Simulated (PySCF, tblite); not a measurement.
# C7H7 radical: changes of charge, EPR parameters, electronic excitations, NMR shifts, part 3 of 4

tblite 0.8.0 and PySCF 2.14.0. Atoms count from 0.

### 18 NMR shifts (C₇H₇+, [CH2+]c1ccccc1): GIAO PBE0/pcSseg-1

The job: settings as JSON, then the geometry in Å.

```
{"job": {"kind": "nmr", "xc": "PBE0", "basis": "pcSseg-1", "pop": false}, "charge": 1, "multiplicity": 1}
C      2.271284    -0.183890     0.006006
C      0.905596    -0.073411    -0.001844
C      0.282909     1.216709    -0.144763
C     -1.087995     1.317533    -0.150726
C     -1.864214     0.150590    -0.015614
C     -1.286834    -1.125877     0.125496
C      0.082411    -1.246659     0.133583
H      2.914451     0.696867    -0.094949
H      2.763188    -1.156543     0.113580
H      0.912626     2.104292    -0.246989
H     -1.576684     2.287634    -0.258008
H     -2.954883     0.238691    -0.020943
H     -1.926095    -2.004791     0.226789
H      0.560314    -2.223758     0.241443
```

Method: GIAO PBE0/pcSseg-1 NMR shielding, non-relativistic, gas phase.

What it wrote:

```text
coarse grid: 11944 points
cycle   1  E = -270.2266907180  dE =  1.279e+00  |g| = 2.123e-01  |ddm| = 3.580e+00
cycle   2  E = -270.2092726891  dE =  1.742e-02  |g| = 3.261e-01  |ddm| = 6.702e-01
cycle   3  E = -270.2401228361  dE = -3.085e-02  |g| = 7.646e-02  |ddm| = 3.527e-01
cycle   4  E = -270.2414548965  dE = -1.332e-03  |g| = 3.811e-02  |ddm| = 8.897e-02
cycle   5  E = -270.2418235508  dE = -3.687e-04  |g| = 5.779e-03  |ddm| = 3.428e-02
cycle   6  E = -270.2418306611  dE = -7.110e-06  |g| = 2.977e-03  |ddm| = 6.906e-03
final grid: 116064 points
cycle   7  E = -270.2834168674  dE = -2.393e-05  |g| = 8.364e-03  |ddm| = 3.994e-02
cycle   8  E = -270.2833972331  dE =  1.963e-05  |g| = 1.206e-02  |ddm| = 2.111e-02
cycle   9  E = -270.2834353992  dE = -3.817e-05  |g| = 1.899e-03  |ddm| = 1.227e-02
cycle  10  E = -270.2834363414  dE = -9.422e-07  |g| = 1.401e-04  |ddm| = 1.476e-03
cycle  11  E = -270.2834363456  dE = -4.162e-09  |g| = 5.250e-05  |ddm| = 1.721e-04
cycle  12  E = -270.2834363462  dE = -5.505e-10  |g| = 2.155e-05  |ddm| = 5.689e-05
converged SCF energy = -270.2834363462

GIAO shielding tensors (ppm)
atom      isotropic    diamagn.    paramagn.     s11        s22        s33       span
  0 C      -28.838     250.481    -279.319   -139.980    -92.296    145.761    285.741
  1 C       37.835     262.575    -224.740    -59.736    -10.045    183.286    243.022
  2 C       21.161     251.548    -230.387    -87.271     -9.813    160.567    247.838
  3 C       43.118     253.596    -210.478    -65.795     19.138    176.012    241.807
  4 C        7.404     253.872    -246.467   -108.824    -43.119    174.156    282.980
  5 C       43.121     253.595    -210.474    -65.787     19.139    176.010    241.798
  6 C       21.164     251.554    -230.390    -87.268     -9.795    160.553    247.821
  7 H       21.895      27.644      -5.749     16.906     21.971     26.808      9.902
  8 H       21.895      27.646      -5.750     16.905     21.971     26.810      9.905
  9 H       22.538      30.576      -8.038     20.041     21.284     26.288      6.247
 10 H       22.763      28.500      -5.737     20.019     22.441     25.827      5.808
 11 H       22.035      28.033      -5.997     19.910     20.223     25.973      6.063
 12 H       22.763      28.502      -5.738     20.019     22.442     25.829      5.809
 13 H       22.538      30.580      -8.042     20.043     21.284     26.289      6.246
```

It took 13 s on 1 thread of Arm Neoverse V1, shared host; peak memory 1 GiB.

The references, computed at this level on geometries of the same kind, shield at (ppm): 1H TMS 31.27, 13C TMS 184.4. Their shielding less the atom's gives the shift. The references are single molecules in the gas phase. Atoms listed in one row are averaged.

```tsv
atoms	environment	σ (ppm)	δ (ppm)
C0	carbocation centre	-28.8	213.2
C4	aromatic CH	7.4	177.0
C2, C6	aromatic CH	21.2	163.2
C1	substituted aromatic carbon	37.8	146.6
C3, C5	aromatic CH	43.1	141.3
H7, H8	hydrogen on a carbocation centre	21.90	9.37
H11	hydrogen on an aromatic CH	22.04	9.23
H9, H13	hydrogen on an aromatic CH	22.54	8.73
H10, H12	hydrogen on an aromatic CH	22.76	8.50
```

Ring of atoms C1, C2, C3, C4, C5, C6: NICS(0) -1.7, NICS(1) -7.1, NICS(1)zz -15.4 ppm (means of both faces).

### 19 Spectra of the species

The job: settings as JSON, then the geometry in Å.

```
{"job": {"kind": "rx", "dirs": [1], "geom": {"xc": "PBE0", "basis": "def2-SVP", "d3": "d3bj", "grid": 1}, "level": {"xc": "wB97X", "basis": "ma-def2-TZVP", "d3": "d3bj", "solvents": ["dichloromethane"]}, "spectra": true}, "charge": 0, "multiplicity": 2}
C      2.319475    -0.186836     0.015953
C      0.916560    -0.073766     0.004189
C      0.276322     1.190124    -0.134852
C     -1.104662     1.295480    -0.145387
C     -1.904706     0.153201    -0.018287
C     -1.299585    -1.102160     0.119453
C      0.080427    -1.218931     0.131118
H      2.954402     0.696139    -0.080892
H      2.802926    -1.160097     0.121797
H      0.895261     2.085686    -0.234013
H     -1.572232     2.277330    -0.253334
H     -2.993343     0.240726    -0.026991
H     -1.919741    -1.996548     0.218284
H      0.546676    -2.201741     0.238842
```

What it wrote:

```text
epr [CH2]c1ccccc1 +0: UKS B3LYP, pcH-1 on C H, non-relativistic, mean-field spin-orbit, GIAO
uv [CH2+]c1ccccc1 +1: TDDFT CAM-B3LYP/def2-SVPD, vertical, gas phase, core orbitals frozen in the response
nmr [CH2+]c1ccccc1 +1: GIAO PBE0/pcSseg-1 NMR shielding, non-relativistic, gas phase
```

Run time: 81 s. Hardware: 1 thread of Arm Neoverse V1, shared host; peak memory 1 GiB.

This step only lists the spectra that were run on the species above.

### 20 Single point (C₇H₇ radical): LC-wPBE/cc-pVTZ

Geometry: PBE0-D3(BJ)/def2-SVP.

The job, as its differences from that of step 19:

```diff
@@ -1,2 +1,2 @@
-{"job": {"kind": "rx", "dirs": [1], "geom": {"xc": "PBE0", "basis": "def2-SVP", "d3": "d3bj", "grid": 1}, "level": {"xc": "wB97X", "basis": "ma-def2-TZVP", "d3": "d3bj", "solvents": ["dichloromethane"]}, "spectra": true}, "charge": 0, "multiplicity": 2}
+{"job": {"kind": "sp", "xc": "LC-wPBE", "basis": "cc-pVTZ", "grid": 2}, "charge": 0, "multiplicity": 2}
 C      2.319475    -0.186836     0.015953
```

What it wrote:

```text
coarse grid: 11944 points
cycle   1  E = -270.7775127798  dE =  1.456e+00  |g| = 1.840e-01  |ddm| = 5.468e+00
cycle   2  E = -270.8049612968  dE = -2.745e-02  |g| = 6.428e-02  |ddm| = 5.427e-01
cycle   3  E = -270.8091278700  dE = -4.167e-03  |g| = 3.831e-02  |ddm| = 1.952e-01
cycle   4  E = -270.8108624579  dE = -1.735e-03  |g| = 1.667e-02  |ddm| = 8.401e-02
cycle   5  E = -270.8117233405  dE = -8.609e-04  |g| = 1.159e-02  |ddm| = 5.979e-02
cycle   6  E = -270.8121807358  dE = -4.574e-04  |g| = 5.210e-03  |ddm| = 5.611e-02
cycle   7  E = -270.8122953293  dE = -1.146e-04  |g| = 3.308e-03  |ddm| = 2.855e-02
cycle   8  E = -270.8123325937  dE = -3.726e-05  |g| = 2.435e-03  |ddm| = 1.220e-02
cycle   9  E = -270.8123763757  dE = -4.378e-05  |g| = 1.122e-03  |ddm| = 2.183e-02
cycle  10  E = -270.8123863557  dE = -9.980e-06  |g| = 4.522e-04  |ddm| = 1.257e-02
final grid: 116064 points
cycle  11  E = -270.7967674460  dE = -9.284e-05  |g| = 3.200e-03  |ddm| = 9.778e-02
cycle  12  E = -270.7967708883  dE = -3.442e-06  |g| = 1.640e-03  |ddm| = 1.387e-02
cycle  13  E = -270.7967722482  dE = -1.360e-06  |g| = 3.324e-04  |ddm| = 3.018e-03
cycle  14  E = -270.7967723886  dE = -1.405e-07  |g| = 1.571e-04  |ddm| = 1.008e-03
cycle  15  E = -270.7967724294  dE = -4.081e-08  |g| = 9.172e-05  |ddm| = 4.310e-04
cycle  16  E = -270.7967724687  dE = -3.929e-08  |g| = 4.272e-05  |ddm| = 4.438e-04
cycle  17  E = -270.7967724696  dE = -8.441e-10  |g| = 1.751e-05  |ddm| = 3.005e-04
converged SCF energy = -270.7967724696
```

Wall time 74 s (1 thread of Arm Neoverse V1, shared host); peak memory 1.6 GiB.

### 21 Single point (C7H7+): LC-wPBE/cc-pVTZ

Geometry: PBE0-D3(BJ)/def2-SVP, that of another charge or spin state.

The job, as its differences from that of step 20:

```diff
@@ -1,2 +1,2 @@
-{"job": {"kind": "sp", "xc": "LC-wPBE", "basis": "cc-pVTZ", "grid": 2}, "charge": 0, "multiplicity": 2}
+{"job": {"kind": "sp", "xc": "LC-wPBE", "basis": "cc-pVTZ", "grid": 2}, "charge": 1, "multiplicity": 1}
 C      2.319475    -0.186836     0.015953
```

What it wrote:

```text
coarse grid: 11944 points
cycle   1  E = -270.4848375156  dE =  1.748e+00  |g| = 3.529e-01  |ddm| = 7.700e+00
cycle   2  E = -270.5200779803  dE = -3.524e-02  |g| = 2.281e-01  |ddm| = 1.247e+00
cycle   3  E = -270.5322872737  dE = -1.221e-02  |g| = 6.554e-02  |ddm| = 4.564e-01
cycle   4  E = -270.5334780849  dE = -1.191e-03  |g| = 2.771e-02  |ddm| = 1.784e-01
cycle   5  E = -270.5336853250  dE = -2.072e-04  |g| = 4.598e-03  |ddm| = 5.177e-02
cycle   6  E = -270.5336968802  dE = -1.156e-05  |g| = 2.487e-03  |ddm| = 1.388e-02
cycle   7  E = -270.5337002087  dE = -3.328e-06  |g| = 1.029e-03  |ddm| = 6.234e-03
final grid: 116064 points
cycle   8  E = -270.5178897562  dE = -9.658e-05  |g| = 4.294e-03  |ddm| = 1.418e-01
cycle   9  E = -270.5178929855  dE = -3.229e-06  |g| = 1.881e-03  |ddm| = 1.881e-02
cycle  10  E = -270.5178938353  dE = -8.497e-07  |g| = 3.721e-04  |ddm| = 3.734e-03
cycle  11  E = -270.5178938919  dE = -5.666e-08  |g| = 1.628e-04  |ddm| = 1.162e-03
cycle  12  E = -270.5178939047  dE = -1.282e-08  |g| = 8.668e-05  |ddm| = 3.953e-04
cycle  13  E = -270.5178939093  dE = -4.580e-09  |g| = 2.479e-05  |ddm| = 2.340e-04
converged SCF energy = -270.5178939093
```

Wall time 42 s (1 thread of Arm Neoverse V1, shared host); peak memory 1.2 GiB.

### 22 Single point (C7H7 radical): LC-wPBE/cc-pVTZ

Geometry: PBE0-D3(BJ)/def2-SVP, that of another charge or spin state.

The job: settings as JSON, then the geometry in Å.

```
{"job": {"kind": "sp", "xc": "LC-wPBE", "basis": "cc-pVTZ", "grid": 2}, "charge": 0, "multiplicity": 2}
C      2.271284    -0.183890     0.006006
C      0.905596    -0.073411    -0.001844
C      0.282909     1.216709    -0.144763
C     -1.087995     1.317533    -0.150726
C     -1.864214     0.150590    -0.015614
C     -1.286834    -1.125877     0.125496
C      0.082411    -1.246659     0.133583
H      2.914451     0.696867    -0.094949
H      2.763188    -1.156543     0.113580
H      0.912626     2.104292    -0.246989
H     -1.576684     2.287634    -0.258008
H     -2.954883     0.238691    -0.020943
H     -1.926095    -2.004791     0.226789
H      0.560314    -2.223758     0.241443
```

What it wrote:

```text
coarse grid: 11944 points
cycle   1  E = -270.7750348009  dE =  1.477e+00  |g| = 1.863e-01  |ddm| = 5.470e+00
cycle   2  E = -270.8024794649  dE = -2.744e-02  |g| = 6.500e-02  |ddm| = 5.440e-01
cycle   3  E = -270.8066731713  dE = -4.194e-03  |g| = 3.584e-02  |ddm| = 1.965e-01
cycle   4  E = -270.8084219742  dE = -1.749e-03  |g| = 1.661e-02  |ddm| = 8.380e-02
cycle   5  E = -270.8095313733  dE = -1.109e-03  |g| = 1.005e-02  |ddm| = 7.605e-02
cycle   6  E = -270.8099281098  dE = -3.967e-04  |g| = 5.502e-03  |ddm| = 5.404e-02
cycle   7  E = -270.8100284034  dE = -1.003e-04  |g| = 2.820e-03  |ddm| = 2.747e-02
cycle   8  E = -270.8100633830  dE = -3.498e-05  |g| = 2.008e-03  |ddm| = 1.352e-02
cycle   9  E = -270.8100861528  dE = -2.277e-05  |g| = 9.927e-04  |ddm| = 1.431e-02
cycle  10  E = -270.8100923255  dE = -6.173e-06  |g| = 3.674e-04  |ddm| = 9.288e-03
final grid: 116064 points
cycle  11  E = -270.7946684030  dE = -9.248e-05  |g| = 3.220e-03  |ddm| = 9.790e-02
cycle  12  E = -270.7946719081  dE = -3.505e-06  |g| = 1.673e-03  |ddm| = 1.405e-02
cycle  13  E = -270.7946732389  dE = -1.331e-06  |g| = 3.463e-04  |ddm| = 3.069e-03
cycle  14  E = -270.7946733858  dE = -1.469e-07  |g| = 1.700e-04  |ddm| = 1.045e-03
cycle  15  E = -270.7946734384  dE = -5.258e-08  |g| = 9.997e-05  |ddm| = 4.498e-04
cycle  16  E = -270.7946734714  dE = -3.305e-08  |g| = 4.692e-05  |ddm| = 4.928e-04
cycle  17  E = -270.7946734820  dE = -1.058e-08  |g| = 1.713e-05  |ddm| = 3.473e-04
cycle  18  E = -270.7946734825  dE = -5.050e-10  |g| = 7.307e-06  |ddm| = 6.815e-05
converged SCF energy = -270.7946734825
```

Wall time 79 s (1 thread of Arm Neoverse V1, shared host); peak memory 1.6 GiB.

### 23 Single point (C₇H₇+, [CH2+]c1ccccc1): LC-wPBE/cc-pVTZ

Geometry: PBE0-D3(BJ)/def2-SVP.

The job, as its differences from that of step 22:

```diff
@@ -1,2 +1,2 @@
-{"job": {"kind": "sp", "xc": "LC-wPBE", "basis": "cc-pVTZ", "grid": 2}, "charge": 0, "multiplicity": 2}
+{"job": {"kind": "sp", "xc": "LC-wPBE", "basis": "cc-pVTZ", "grid": 2}, "charge": 1, "multiplicity": 1}
 C      2.271284    -0.183890     0.006006
```

What it wrote:

```text
coarse grid: 11944 points
cycle   1  E = -270.4933257717  dE =  1.759e+00  |g| = 3.337e-01  |ddm| = 7.701e+00
cycle   2  E = -270.5282642952  dE = -3.494e-02  |g| = 1.867e-01  |ddm| = 1.177e+00
cycle   3  E = -270.5362188689  dE = -7.955e-03  |g| = 6.087e-02  |ddm| = 4.005e-01
cycle   4  E = -270.5372248984  dE = -1.006e-03  |g| = 2.514e-02  |ddm| = 1.648e-01
cycle   5  E = -270.5373933073  dE = -1.684e-04  |g| = 4.441e-03  |ddm| = 4.599e-02
cycle   6  E = -270.5374035914  dE = -1.028e-05  |g| = 2.262e-03  |ddm| = 1.283e-02
cycle   7  E = -270.5374062940  dE = -2.703e-06  |g| = 8.248e-04  |ddm| = 5.551e-03
final grid: 116064 points
cycle   8  E = -270.5217812056  dE = -9.615e-05  |g| = 4.298e-03  |ddm| = 1.418e-01
cycle   9  E = -270.5217844016  dE = -3.196e-06  |g| = 1.900e-03  |ddm| = 1.889e-02
cycle  10  E = -270.5217852555  dE = -8.539e-07  |g| = 4.013e-04  |ddm| = 3.767e-03
cycle  11  E = -270.5217853002  dE = -4.472e-08  |g| = 1.742e-04  |ddm| = 1.174e-03
cycle  12  E = -270.5217853133  dE = -1.311e-08  |g| = 8.047e-05  |ddm| = 4.038e-04
cycle  13  E = -270.5217853172  dE = -3.899e-09  |g| = 2.335e-05  |ddm| = 2.180e-04
converged SCF energy = -270.5217853172
```

Run time: 42 s. Hardware: 1 thread of Arm Neoverse V1, shared host; peak memory 1.2 GiB.

### 24 Single point (C7H7+ (triplet)): LC-wPBE/cc-pVTZ

Geometry: PBE0-D3(BJ)/def2-SVP, that of another charge or spin state.

The job: settings as JSON, then the geometry in Å.

```
{"job": {"kind": "sp", "xc": "LC-wPBE", "basis": "cc-pVTZ", "grid": 2}, "charge": 1, "multiplicity": 3}
C      2.319475    -0.186836     0.015953
C      0.916560    -0.073766     0.004189
C      0.276322     1.190124    -0.134852
C     -1.104662     1.295480    -0.145387
C     -1.904706     0.153201    -0.018287
C     -1.299585    -1.102160     0.119453
C      0.080427    -1.218931     0.131118
H      2.954402     0.696139    -0.080892
H      2.802926    -1.160097     0.121797
H      0.895261     2.085686    -0.234013
H     -1.572232     2.277330    -0.253334
H     -2.993343     0.240726    -0.026991
H     -1.919741    -1.996548     0.218284
H      0.546676    -2.201741     0.238842
```

What it wrote:

```text
coarse grid: 11944 points
cycle   1  E = -270.4082636994  dE =  1.825e+00  |g| = 2.698e-01  |ddm| = 5.456e+00
cycle   2  E = -270.4540815765  dE = -4.582e-02  |g| = 1.748e-01  |ddm| = 8.736e-01
cycle   3  E = -270.4697657066  dE = -1.568e-02  |g| = 4.810e-02  |ddm| = 3.245e-01
cycle   4  E = -270.4725445097  dE = -2.779e-03  |g| = 1.955e-02  |ddm| = 1.389e-01
cycle   5  E = -270.4732218404  dE = -6.773e-04  |g| = 1.062e-02  |ddm| = 5.168e-02
cycle   6  E = -270.4735769549  dE = -3.551e-04  |g| = 4.099e-03  |ddm| = 4.651e-02
cycle   7  E = -270.4736262583  dE = -4.930e-05  |g| = 1.755e-03  |ddm| = 1.987e-02
cycle   8  E = -270.4736326158  dE = -6.357e-06  |g| = 9.067e-04  |ddm| = 6.372e-03
final grid: 116064 points
cycle   9  E = -270.4574767409  dE = -9.669e-05  |g| = 3.198e-03  |ddm| = 9.862e-02
cycle  10  E = -270.4574811512  dE = -4.410e-06  |g| = 1.525e-03  |ddm| = 1.339e-02
cycle  11  E = -270.4574826499  dE = -1.499e-06  |g| = 4.406e-04  |ddm| = 2.962e-03
cycle  12  E = -270.4574831047  dE = -4.548e-07  |g| = 2.851e-04  |ddm| = 1.432e-03
cycle  13  E = -270.4574834570  dE = -3.522e-07  |g| = 2.024e-04  |ddm| = 1.085e-03
cycle  14  E = -270.4574837146  dE = -2.577e-07  |g| = 7.543e-05  |ddm| = 1.678e-03
cycle  15  E = -270.4574837458  dE = -3.115e-08  |g| = 2.890e-05  |ddm| = 6.808e-04
cycle  16  E = -270.4574837481  dE = -2.353e-09  |g| = 1.670e-05  |ddm| = 1.486e-04
converged SCF energy = -270.4574837481
```

It took 74 s on 1 thread of Arm Neoverse V1, shared host; peak memory 0.98 GiB.

### 25 Changes of charge: LC-wPBE/cc-pVTZ

This step combines the energies above: geometries from PBE0-D3(BJ)/def2-SVP, zero-point and thermal terms from GFN2-xTB.

The job, as its differences from that of step 24:

```diff
@@ -1,2 +1,2 @@
-{"job": {"kind": "sp", "xc": "LC-wPBE", "basis": "cc-pVTZ", "grid": 2}, "charge": 1, "multiplicity": 3}
+{"job": {"kind": "rx", "dirs": [1], "geom": {"xc": "PBE0", "basis": "def2-SVP", "d3": "d3bj", "grid": 1}, "level": {"xc": "LC-wPBE", "basis": "cc-pVTZ"}}, "charge": 0, "multiplicity": 2}
 C      2.319475    -0.186836     0.015953
```

Output (the driver's rows laid out field by field):

```text
ionisation and electron attachment, LC-wPBE/cc-pVTZ // PBE0-D3(BJ)/def2-SVP

row 1
  change                  oxidation
  charge                  1
  multiplicity            1
  vertical_ev             7.5887
  vertical_s2             0.0
  formula                 C7H7
  smiles                  [CH2+]c1ccccc1
  kept                    yes
  pieces                  1
  point_group             C2v
  adiabatic_electronic_ev 7.4828
  adiabatic_ev            7.4788
  free_energy_ev          7.4897
  s2                      0.0
  bonds_moved             0 1 1.408 1.37; 1 2 1.424 1.44; 1 6 1.424 1.44; 2 3 1.385 1.375
  charge_moved            0 C 0.247; 4 C 0.163; 2 C 0.115; 6 C 0.115
  vertical_back_ev        7.4257
  relaxation_parent_ev    0.0571
  relaxation_ion_ev       0.1059
  reorganisation_ev       0.163

row 2
  change                  oxidation
  charge                  1
  multiplicity            3
  vertical_ev             9.2325
  vertical_s2             2.062
```

Wall time 5.2 min (1 thread of Arm Neoverse V1, shared host); peak memory 0.98 GiB.

Energy taken up on oxidation, or given off on reduction (eV; adiabatic with zero-point energy):

```tsv
change	product	vertical	adiabatic	free energy	reorganisation	⟨S²⟩
oxidation (multiplicity 1)	[CH2+]c1ccccc1	7.59	7.48	7.49	0.16	0.00
oxidation (multiplicity 3)	–	9.23	–	–	–	–
```

On oxidation to multiplicity 1 charge changes most on C0 (+0.25 e), C4 (+0.16 e), C2 (+0.12 e); the bond C0–C1 goes from 1.408 to 1.370 Å.

(Continued in part 4 of 4.)
